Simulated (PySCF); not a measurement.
# C₃H₅ClO₂Si: core binding energies at several levels of theory

How much do the core binding energies of C₃H₅ClO₂Si (`C[Si]1(Cl)OC=CO1`) depend on the level of theory, and what does each level cost?

Computed with PySCF 2.14.0, with density-fitted response routines of our own, on a single molecule in the gas phase. Atoms are numbered from 0 throughout.

## (1) The starting structure

12 atoms, charge 0, multiplicity 1; geometry from: GFN2-xTB. The atoms were then displaced at random by about 0.01 Å, so the start is not that level's minimum.

Bonds of the start (Å): C0–Si1 1.86, Si1–Cl2 2.01, Si1–O3 1.68, O3–C4 1.34, C4–C5 1.34, C5–O6 1.36, O6–Si1 1.67, C0–H7 1.10, C0–H8 1.07, C0–H9 1.12, C4–H10 1.06, C5–H11 1.08.

## (2) Geometry optimisation at PBE0-D3(BJ)/def2-SVP

What the job is given:

```
{"job": {"xc": "PBE0", "basis": "def2-SVP", "d3": "d3bj", "grid": 1, "shake": 0.01, "kind": "geom"}, "charge": 0, "multiplicity": 1}
C     -1.950350     0.299040    -0.384550
Si    -0.426550    -0.141530     0.584310
Cl    -0.900230    -0.671170     2.460800
O      0.554070    -1.282280    -0.160140
C      1.759790    -0.765380    -0.412050
C      1.890690     0.506990    -0.017150
O      0.772500     1.024390     0.553940
H     -1.726960     0.623970    -1.413560
H     -2.658540    -0.509400    -0.406000
H     -2.490040     1.145860     0.102000
H      2.466110    -1.412520    -0.858090
H      2.749200     1.153750    -0.073130
```

Launch:

```
OMP_NUM_THREADS=1 python probes_run.py task.json out
```

One launch serves the whole session: the jobs run in the order shown.

Output:

```text
step   0  E = -1016.58302286  max force = 0.029537
step   1  E = -1016.58742592  max force = 0.010196
step   2  E = -1016.58809570  max force = 0.005011
step   3  E = -1016.58835042  max force = 0.003237
step   4  E = -1016.58839614  max force = 0.003990
step   5  E = -1016.58848463  max force = 0.000895
step   6  E = -1016.58849160  max force = 0.000369
optimisation converged
```

It took 54 s on 1 thread of Arm Neoverse V1, shared host; peak memory 0.52 GiB.

Along the way:

```tsv
step	energy from step 0 (eV)	largest force component (eV/Å)
0	0.0000	1.5189
1	-0.1198	0.5243
2	-0.1380	0.2577
3	-0.1450	0.1665
4	-0.1462	0.2052
5	-0.1486	0.0460
6	-0.1488	0.0190
```

Close pairs (by a distance rule), those that changed most:

```tsv
bond	before (Å)	after (Å)	change (Å)
Si1–Cl2	2.007	2.058	+0.051
O3–C4	1.336	1.375	+0.039
C4–H10	1.057	1.089	+0.032
C0–H8	1.075	1.100	+0.025
C0–Si1	1.859	1.840	-0.019
C5–O6	1.358	1.375	+0.017
C0–H9	1.116	1.100	-0.016
Si1–O6	1.673	1.686	+0.013
```

The next job starts from the end point, and lists it.

```tsv
at the end point	value
point group (found at 0.08 Å tolerance)	Cs
rotational constants (GHz, main isotopes)	2.794, 1.552, 1.347
dipole moment (D)	1.61
```

## (3) X-ray photoelectron lines: SCAN, X2C

What the job is given:

```
{"job": {"kind": "xps"}, "charge": 0, "multiplicity": 1}
C     -2.010730     0.384924    -0.175715
Si    -0.397021    -0.136307     0.537700
Cl    -0.666067    -0.795190     2.468689
O      0.444627    -1.284371    -0.366077
C      1.714567    -0.796435    -0.564392
C      1.914675     0.449366    -0.113377
O      0.816571     1.031964     0.473974
H     -1.868305     0.756778    -1.200681
H     -2.710865    -0.463398    -0.193814
H     -2.455172     1.182996     0.437579
H      2.426923    -1.455680    -1.057757
H      2.827601     1.041417    -0.152831
```

Level: delta-SCF UKS SCAN, pcX-2 on the ionised atom, pcseg-1 elsewhere, spin-free X2C.

Output:

```text
ground state, core basis on atom 0 (C), 162 functions
  cycle   1  E = -1019.26004421  |g| = 8.27e-01
  cycle   2  E = -1019.01360877  |g| = 1.40e+00
  cycle   3  E = -1019.39163747  |g| = 2.09e-01
  cycle   4  E = -1019.40120180  |g| = 4.48e-02
  cycle   5  E = -1019.40167273  |g| = 1.15e-02
  cycle   6  E = -1019.40170320  |g| = 3.40e-03
  cycle   7  E = -1019.40170509  |g| = 2.12e-03
  cycle   8  E = -1019.40170513  |g| = 1.00e-03
  cycle   9  E = -1019.40170684  |g| = 2.23e-04
  E(ground) = -1019.45195326 Eh
hole in C 1s of atom 0
  cycle   1  E = -1008.14295639  |g| = 1.50e+00
  cycle   2  E = -1006.35056957  |g| = 2.15e+00
  cycle   3  E = -1008.54383031  |g| = 5.41e-01
  cycle   4  E = -1008.68312338  |g| = 2.25e-01
  cycle   5  E = -1008.70504041  |g| = 8.03e-02
  cycle   6  E = -1008.70711685  |g| = 3.77e-02
  cycle   7  E = -1008.70763380  |g| = 1.11e-02
  cycle   8  E = -1008.70768797  |g| = 3.68e-03
  cycle   9  E = -1008.70769587  |g| = 1.82e-03
  cycle  10  E = -1008.70769535  |g| = 1.78e-03
  cycle  11  E = -1008.70769798  |g| = 5.31e-04
  cycle  12  E = -1008.70769807  |g| = 2.25e-04
  E(ion) = -1008.75599382 Eh   <S^2> = 0.7670   hole on atom = 1.000   binding energy = 291.052 eV
ground state, core basis on atom 1 (Si), 173 functions
  cycle   1  E = -1019.51297835  |g| = 2.91e-01
  cycle   2  E = -1019.51270131  |g| = 7.14e-02
  cycle   3  E = -1019.51234091  |g| = 7.33e-02
  cycle   4  E = -1019.51362769  |g| = 1.23e-02
  cycle   5  E = -1019.51366069  |g| = 4.74e-03
  cycle   6  E = -1019.51366469  |g| = 9.83e-04
  cycle   7  E = -1019.51366334  |g| = 3.08e-04
  E(ground) = -1019.52342306 Eh
hole in Si 1s of atom 1
  cycle   1  E = -950.51048549  |g| = 4.35e+00
  cycle   2  E = -949.85241794  |g| = 2.56e+00
  cycle   3  E = -950.62855712  |g| = 1.26e+00
  cycle   4  E = -951.51385961  |g| = 3.18e-01
  cycle   5  E = -951.55705388  |g| = 1.14e-01
  cycle   6  E = -951.56376336  |g| = 5.77e-02
  cycle   7  E = -951.56567267  |g| = 2.33e-02
  cycle   8  E = -951.56586159  |g| = 9.72e-03
  cycle   9  E = -951.56589733  |g| = 4.21e-03
  cycle  10  E = -951.56590478  |g| = 1.92e-03
  cycle  11  E = -951.56590781  |g| = 3.48e-04
  E(ion) = -951.58093708 Eh   <S^2> = 0.7521   hole on atom = 1.000   binding energy = 1848.809 eV
hole in Si 2p of atom 1
  cycle   1  E = -1015.17958807  |g| = 1.25e+00
  cycle   2  E = -1014.64386556  |g| = 1.49e+00
  cycle   3  E = -1015.39314256  |g| = 4.56e-01
  cycle   4  E = -1015.50073482  |g| = 1.10e-01
  cycle   5  E = -1015.50394926  |g| = 6.88e-02
  cycle   6  E = -1015.50590690  |g| = 1.76e-02
  cycle   7  E = -1015.50601775  |g| = 7.30e-03
  cycle   8  E = -1015.50604916  |g| = 2.54e-03
  cycle   9  E = -1015.50605229  |g| = 1.03e-03
  cycle  10  E = -1015.50605272  |g| = 6.78e-04
  cycle  11  E = -1015.50605249  |g| = 8.41e-05
  E(ion) = -1015.52443328 Eh   <S^2> = 0.7518   hole on atom = 1.003   binding energy = 108.818 eV
  2p3/2 = 108.662 eV   2p1/2 = 109.291 eV
ground state, core basis on atom 2 (Cl), 173 functions
  cycle   1  E = -1019.58692024  |g| = 4.86e-01
  cycle   2  E = -1019.58671137  |g| = 6.91e-02
  cycle   3  E = -1019.58583304  |g| = 9.14e-02
  cycle   4  E = -1019.58752742  |g| = 1.72e-02
  cycle   5  E = -1019.58757490  |g| = 6.89e-03
  cycle   6  E = -1019.58758537  |g| = 2.33e-03
  cycle   7  E = -1019.58758428  |g| = 4.28e-04
  E(ground) = -1019.62136354 Eh
hole in Cl 1s of atom 2
  cycle   1  E = -914.38345880  |g| = 5.47e+00
  cycle   2  E = -914.04593666  |g| = 2.39e+00
  cycle   3  E = -911.25261394  |g| = 2.08e+00
  cycle   4  E = -915.50931620  |g| = 4.31e-01
  cycle   5  E = -915.61421822  |g| = 1.75e-01
  cycle   6  E = -915.62632974  |g| = 8.51e-02
  cycle   7  E = -915.62918134  |g| = 3.80e-02
  cycle   8  E = -915.62971336  |g| = 1.12e-02
  cycle   9  E = -915.62974714  |g| = 6.62e-03
  cycle  10  E = -915.62976439  |g| = 3.23e-03
  cycle  11  E = -915.62976667  |g| = 6.40e-04
  cycle  12  E = -915.62976980  |g| = 1.09e-04
  E(ion) = -915.67119731 Eh   <S^2> = 0.7521   hole on atom = 1.000   binding energy = 2828.628 eV
hole in Cl 2p of atom 2
  cycle   1  E = -1011.51968959  |g| = 1.70e+00
  cycle   2  E = -1010.71299426  |g| = 1.61e+00
  cycle   3  E = -1011.73703485  |g| = 6.41e-01
  cycle   4  E = -1011.97880974  |g| = 1.14e-01
  cycle   5  E = -1011.98399442  |g| = 6.27e-02
  cycle   6  E = -1011.98553058  |g| = 2.64e-02
  cycle   7  E = -1011.98581250  |g| = 1.02e-02
  cycle   8  E = -1011.98584668  |g| = 4.66e-03
  cycle   9  E = -1011.98585603  |g| = 1.99e-03
  cycle  10  E = -1011.98585864  |g| = 6.45e-04
  cycle  11  E = -1011.98585834  |g| = 1.30e-04
  E(ion) = -1012.02779548 Eh   <S^2> = 0.7520   hole on atom = 1.001   binding energy = 206.632 eV
  2p3/2 = 206.049 eV   2p1/2 = 207.703 eV
ground state, core basis on atom 3 (O), 162 functions
  cycle   1  E = -1019.43414591  |g| = 1.03e-01
  cycle   2  E = -1019.43256793  |g| = 1.04e-01
  cycle   3  E = -1019.43358112  |g| = 7.19e-02
  cycle   4  E = -1019.43454126  |g| = 2.14e-02
  cycle   5  E = -1019.43465374  |g| = 3.97e-03
  cycle   6  E = -1019.43465549  |g| = 7.93e-04
  cycle   7  E = -1019.43465645  |g| = 1.89e-04
  E(ground) = -1019.48249485 Eh
hole in O 1s of atom 3
  cycle   1  E = -998.80148345  |g| = 2.23e+00
  cycle   2  E = -998.02708324  |g| = 2.37e+00
  cycle   3  E = -999.41365501  |g| = 6.87e-01
  cycle   4  E = -999.44937379  |g| = 6.09e-01
  cycle   5  E = -999.62762303  |g| = 1.33e-01
  cycle   6  E = -999.63361183  |g| = 6.26e-02
  cycle   7  E = -999.63527504  |g| = 1.62e-02
  cycle   8  E = -999.63539120  |g| = 5.02e-03
  cycle   9  E = -999.63540427  |g| = 1.90e-03
  cycle  10  E = -999.63540828  |g| = 1.00e-03
  cycle  11  E = -999.63541091  |g| = 6.86e-04
  cycle  12  E = -999.63541284  |g| = 5.25e-04
  cycle  13  E = -999.63541540  |g| = 2.91e-04
  E(ion) = -999.68348259 Eh   <S^2> = 0.7639   hole on atom = 1.000   binding energy = 538.759 eV
ground state, core basis on atom 4 (C), 162 functions
  cycle   1  E = -1019.40424827  |g| = 1.06e-01
  cycle   2  E = -1019.39895772  |g| = 1.86e-01
  cycle   3  E = -1019.40543879  |g| = 3.39e-02
  cycle   4  E = -1019.40552171  |g| = 2.92e-02
  cycle   5  E = -1019.40572745  |g| = 2.67e-03
  cycle   6  E = -1019.40573311  |g| = 8.70e-04
  cycle   7  E = -1019.40573178  |g| = 1.88e-04
  E(ground) = -1019.45665168 Eh
hole in C 1s of atom 4
  cycle   1  E = -1008.10365904  |g| = 1.51e+00
  cycle   2  E = -1005.50334691  |g| = 2.67e+00
  cycle   3  E = -1008.37282352  |g| = 8.09e-01
  cycle   4  E = -1008.54230451  |g| = 5.84e-01
  cycle   5  E = -1008.66686489  |g| = 1.42e-01
  cycle   6  E = -1008.67610855  |g| = 6.33e-02
  cycle   7  E = -1008.67819385  |g| = 1.90e-02
  cycle   8  E = -1008.67842009  |g| = 6.92e-03
  cycle   9  E = -1008.67847345  |g| = 6.04e-03
  cycle  10  E = -1008.67850503  |g| = 3.43e-03
  cycle  11  E = -1008.67852437  |g| = 1.10e-03
  cycle  12  E = -1008.67852651  |g| = 6.66e-04
  cycle  13  E = -1008.67852525  |g| = 2.09e-04
  E(ion) = -1008.72857929 Eh   <S^2> = 0.8043   hole on atom = 1.000   binding energy = 291.926 eV
```

Wall time 53 s (1 thread of Arm Neoverse V1, shared host); peak memory 0.71 GiB.

The holes in one table. −ε is the ground-state orbital energy:

```tsv
hole	stands for	environment	ΔSCF (eV; 2p as the shell's mean)	−ε (eV)	⟨S²⟩
C1s on C0	C0	methyl carbon bonded to Si	291.05	274.0	0.767
Si1s on Si1	Si1	silicon bonded to C, Cl, 2 O, in a 5-membered ring	1848.81	1795.5	0.752
Si2p on Si1	Si1	silicon bonded to C, Cl, 2 O, in a 5-membered ring	108.87	98.1	0.752
Cl1s on Cl2	Cl2	chlorine bonded to Si	2828.63	2763.7	0.752
Cl2p on Cl2	Cl2	chlorine bonded to Si	206.60	193.5	0.752
O1s on O3	O3, O6	oxygen bonded to C, Si, in a 5-membered ring	538.76	517.4	0.764
C1s on C4	C4, C5	alkene carbon bearing oxygen	291.93	275.2	0.804
```

Each hole run stands for the others of its class of like atoms.

With the spin-orbit splitting: Si1 2p3/2 108.66, 2p1/2 109.29 eV; Cl2 2p3/2 206.05, 2p1/2 207.70 eV. The table gives each 2p level as the mean over the whole 2p shell (two parts 2p3/2, one part 2p1/2), which differs a little from the single hole in the log.

## (4) Core-electron binding energies: B3LYP, X2C

Settings changed since step 3:

```diff
@@ -1,2 +1,2 @@
-{"job": {"kind": "xps"}, "charge": 0, "multiplicity": 1}
+{"job": {"kind": "xps", "xc": "B3LYP"}, "charge": 0, "multiplicity": 1}
 C     -2.010730     0.384924    -0.175715
```

Method: delta-SCF UKS B3LYP, pcX-2 on the ionised atom, pcseg-1 elsewhere, spin-free X2C.

Output:

```text
ground state, core basis on atom 0 (C), 162 functions
  cycle   1  E = -1019.36555122  |g| = 8.52e-01
  cycle   2  E = -1019.15577657  |g| = 1.36e+00
  cycle   3  E = -1019.50527635  |g| = 1.55e-01
  cycle   4  E = -1019.51042611  |g| = 3.86e-02
  cycle   5  E = -1019.51079009  |g| = 6.70e-03
  cycle   6  E = -1019.51080000  |g| = 2.02e-03
  cycle   7  E = -1019.51080315  |g| = 5.28e-04
  cycle   8  E = -1019.51080253  |g| = 3.17e-04
  E(ground) = -1019.51026411 Eh
hole in C 1s of atom 0
  cycle   1  E = -1008.25476996  |g| = 1.51e+00
  cycle   2  E = -1007.73432828  |g| = 1.71e+00
  cycle   3  E = -1008.77239031  |g| = 2.98e-01
  cycle   4  E = -1008.80136927  |g| = 1.55e-01
  cycle   5  E = -1008.81170135  |g| = 3.74e-02
  cycle   6  E = -1008.81213795  |g| = 1.46e-02
  cycle   7  E = -1008.81224023  |g| = 2.21e-03
  cycle   8  E = -1008.81224404  |g| = 1.10e-03
  cycle   9  E = -1008.81224363  |g| = 3.93e-04
  E(ion) = -1008.81179519 Eh   <S^2> = 0.7595   hole on atom = 1.000   binding energy = 291.120 eV
ground state, core basis on atom 1 (Si), 173 functions
  cycle   1  E = -1019.59382647  |g| = 1.70e-01
  cycle   2  E = -1019.59385763  |g| = 5.91e-02
  cycle   3  E = -1019.59411250  |g| = 3.77e-02
  cycle   4  E = -1019.59443289  |g| = 6.30e-03
  cycle   5  E = -1019.59444270  |g| = 1.97e-03
  cycle   6  E = -1019.59444318  |g| = 3.27e-04
  E(ground) = -1019.59468685 Eh
hole in Si 1s of atom 1
  cycle   1  E = -950.62834040  |g| = 4.39e+00
  cycle   2  E = -950.42766523  |g| = 2.34e+00
  cycle   3  E = -951.10771006  |g| = 1.04e+00
  cycle   4  E = -951.65621782  |g| = 3.03e-01
  cycle   5  E = -951.69573243  |g| = 1.04e-01
  cycle   6  E = -951.69991886  |g| = 3.25e-02
  cycle   7  E = -951.70029185  |g| = 1.06e-02
  cycle   8  E = -951.70035401  |g| = 2.34e-03
  cycle   9  E = -951.70035657  |g| = 5.31e-04
  cycle  10  E = -951.70035720  |g| = 1.23e-04
  E(ion) = -951.70054845 Eh   <S^2> = 0.7517   hole on atom = 1.000   binding energy = 1847.494 eV
hole in Si 2p of atom 1
  cycle   1  E = -1015.26633119  |g| = 1.25e+00
  cycle   2  E = -1014.97027011  |g| = 1.31e+00
  cycle   3  E = -1015.52520529  |g| = 3.65e-01
  cycle   4  E = -1015.59177868  |g| = 8.40e-02
  cycle   5  E = -1015.59380369  |g| = 5.01e-02
  cycle   6  E = -1015.59481626  |g| = 9.40e-03
  cycle   7  E = -1015.59486113  |g| = 2.15e-03
  cycle   8  E = -1015.59486382  |g| = 6.43e-04
  cycle   9  E = -1015.59486305  |g| = 1.60e-04
  E(ion) = -1015.59506295 Eh   <S^2> = 0.7519   hole on atom = 1.003   binding energy = 108.835 eV
  2p3/2 = 108.691 eV   2p1/2 = 109.316 eV
ground state, core basis on atom 2 (Cl), 173 functions
  cycle   1  E = -1019.69473908  |g| = 2.64e-01
  cycle   2  E = -1019.69479075  |g| = 5.26e-02
  cycle   3  E = -1019.69469192  |g| = 5.13e-02
  cycle   4  E = -1019.69518150  |g| = 1.21e-02
  cycle   5  E = -1019.69520264  |g| = 3.10e-03
  cycle   6  E = -1019.69520613  |g| = 5.83e-04
  cycle   7  E = -1019.69520735  |g| = 1.88e-04
  E(ground) = -1019.69500738 Eh
hole in Cl 1s of atom 2
  cycle   1  E = -914.58457538  |g| = 5.52e+00
  cycle   2  E = -914.66489974  |g| = 2.29e+00
  cycle   3  E = -915.33078318  |g| = 1.01e+00
  cycle   4  E = -915.80889990  |g| = 2.39e-01
  cycle   5  E = -915.82561573  |g| = 1.53e-01
  cycle   6  E = -915.83369943  |g| = 3.29e-02
  cycle   7  E = -915.83413525  |g| = 8.60e-03
  cycle   8  E = -915.83417001  |g| = 1.90e-03
  cycle   9  E = -915.83417231  |g| = 6.21e-04
  cycle  10  E = -915.83417230  |g| = 2.18e-04
  E(ion) = -915.83399185 Eh   <S^2> = 0.7512   hole on atom = 1.000   binding energy = 2826.202 eV
hole in Cl 2p of atom 2
  cycle   1  E = -1011.65078413  |g| = 1.66e+00
  cycle   2  E = -1011.35931873  |g| = 1.41e+00
  cycle   3  E = -1012.00154652  |g| = 4.49e-01
  cycle   4  E = -1012.10788929  |g| = 1.25e-01
  cycle   5  E = -1012.11223272  |g| = 7.30e-02
  cycle   6  E = -1012.11408951  |g| = 2.24e-02
  cycle   7  E = -1012.11429925  |g| = 2.46e-03
  cycle   8  E = -1012.11430313  |g| = 1.02e-03
  cycle   9  E = -1012.11430448  |g| = 2.68e-04
  E(ion) = -1012.11412665 Eh   <S^2> = 0.7522   hole on atom = 1.001   binding energy = 206.286 eV
  2p3/2 = 205.650 eV   2p1/2 = 207.299 eV
ground state, core basis on atom 3 (O), 162 functions
  cycle   1  E = -1019.54153079  |g| = 7.04e-02
  cycle   2  E = -1019.54117036  |g| = 5.62e-02
  cycle   3  E = -1019.54141403  |g| = 4.19e-02
  cycle   4  E = -1019.54173393  |g| = 8.12e-03
  cycle   5  E = -1019.54174755  |g| = 2.18e-03
  cycle   6  E = -1019.54175018  |g| = 3.02e-04
  E(ground) = -1019.54142705 Eh
hole in O 1s of atom 3
  cycle   1  E = -998.92424144  |g| = 2.24e+00
  cycle   2  E = -998.35883894  |g| = 2.29e+00
  cycle   3  E = -999.64489409  |g| = 5.02e-01
  cycle   4  E = -999.66274956  |g| = 4.34e-01
  cycle   5  E = -999.75011732  |g| = 7.28e-02
  cycle   6  E = -999.75189090  |g| = 3.05e-02
  cycle   7  E = -999.75227935  |g| = 6.84e-03
  cycle   8  E = -999.75229797  |g| = 1.74e-03
  cycle   9  E = -999.75230050  |g| = 5.56e-04
  cycle  10  E = -999.75229994  |g| = 2.18e-04
  E(ion) = -999.75183003 Eh   <S^2> = 0.7571   hole on atom = 1.000   binding energy = 538.502 eV
ground state, core basis on atom 4 (C), 162 functions
  cycle   1  E = -1019.51377210  |g| = 7.80e-02
  cycle   2  E = -1019.51220061  |g| = 1.15e-01
  cycle   3  E = -1019.51450790  |g| = 1.54e-02
  cycle   4  E = -1019.51451936  |g| = 1.28e-02
  cycle   5  E = -1019.51455845  |g| = 1.48e-03
  cycle   6  E = -1019.51455952  |g| = 3.69e-04
  E(ground) = -1019.51447088 Eh
hole in C 1s of atom 4
  cycle   1  E = -1008.21657920  |g| = 1.52e+00
  cycle   2  E = -1007.18438511  |g| = 2.10e+00
  cycle   3  E = -1008.68649406  |g| = 4.83e-01
  cycle   4  E = -1008.71815694  |g| = 4.09e-01
  cycle   5  E = -1008.78141949  |g| = 7.45e-02
  cycle   6  E = -1008.78349820  |g| = 1.94e-02
  cycle   7  E = -1008.78365832  |g| = 6.75e-03
  cycle   8  E = -1008.78368525  |g| = 3.92e-03
  cycle   9  E = -1008.78369727  |g| = 1.78e-03
  cycle  10  E = -1008.78370392  |g| = 8.46e-04
  cycle  11  E = -1008.78370611  |g| = 3.66e-04
  E(ion) = -1008.78362134 Eh   <S^2> = 0.7722   hole on atom = 1.000   binding energy = 292.001 eV
```

Run time: 72 s. Hardware: 1 thread of Arm Neoverse V1, shared host; peak memory 0.77 GiB.

Binding energies by hole, beside the orbital energy of the ground state; the difference holds orbital relaxation and, for a density functional, its self-interaction error:

```tsv
hole	stands for	environment	ΔSCF (eV; 2p as the shell's mean)	−ε (eV)	⟨S²⟩
C1s on C0	C0	methyl carbon bonded to Si	291.12	277.4	0.759
Si1s on Si1	Si1	silicon bonded to C, Cl, 2 O, in a 5-membered ring	1847.49	1805.0	0.752
Si2p on Si1	Si1	silicon bonded to C, Cl, 2 O, in a 5-membered ring	108.90	100.7	0.752
Cl1s on Cl2	Cl2	chlorine bonded to Si	2826.20	2772.1	0.751
Cl2p on Cl2	Cl2	chlorine bonded to Si	206.20	196.3	0.752
O1s on O3	O3, O6	oxygen bonded to C, Si, in a 5-membered ring	538.50	521.6	0.757
C1s on C4	C4, C5	alkene carbon bearing oxygen	292.00	278.5	0.772
```

Each hole run stands for the others of its class of like atoms.

With the spin-orbit splitting: Si1 2p3/2 108.69, 2p1/2 109.32 eV; Cl2 2p3/2 205.65, 2p1/2 207.30 eV. The table gives each 2p level as the mean over the whole 2p shell (two parts 2p3/2, one part 2p1/2), which differs a little from the single hole in the log.

(Part 1 of 4 ends here.)
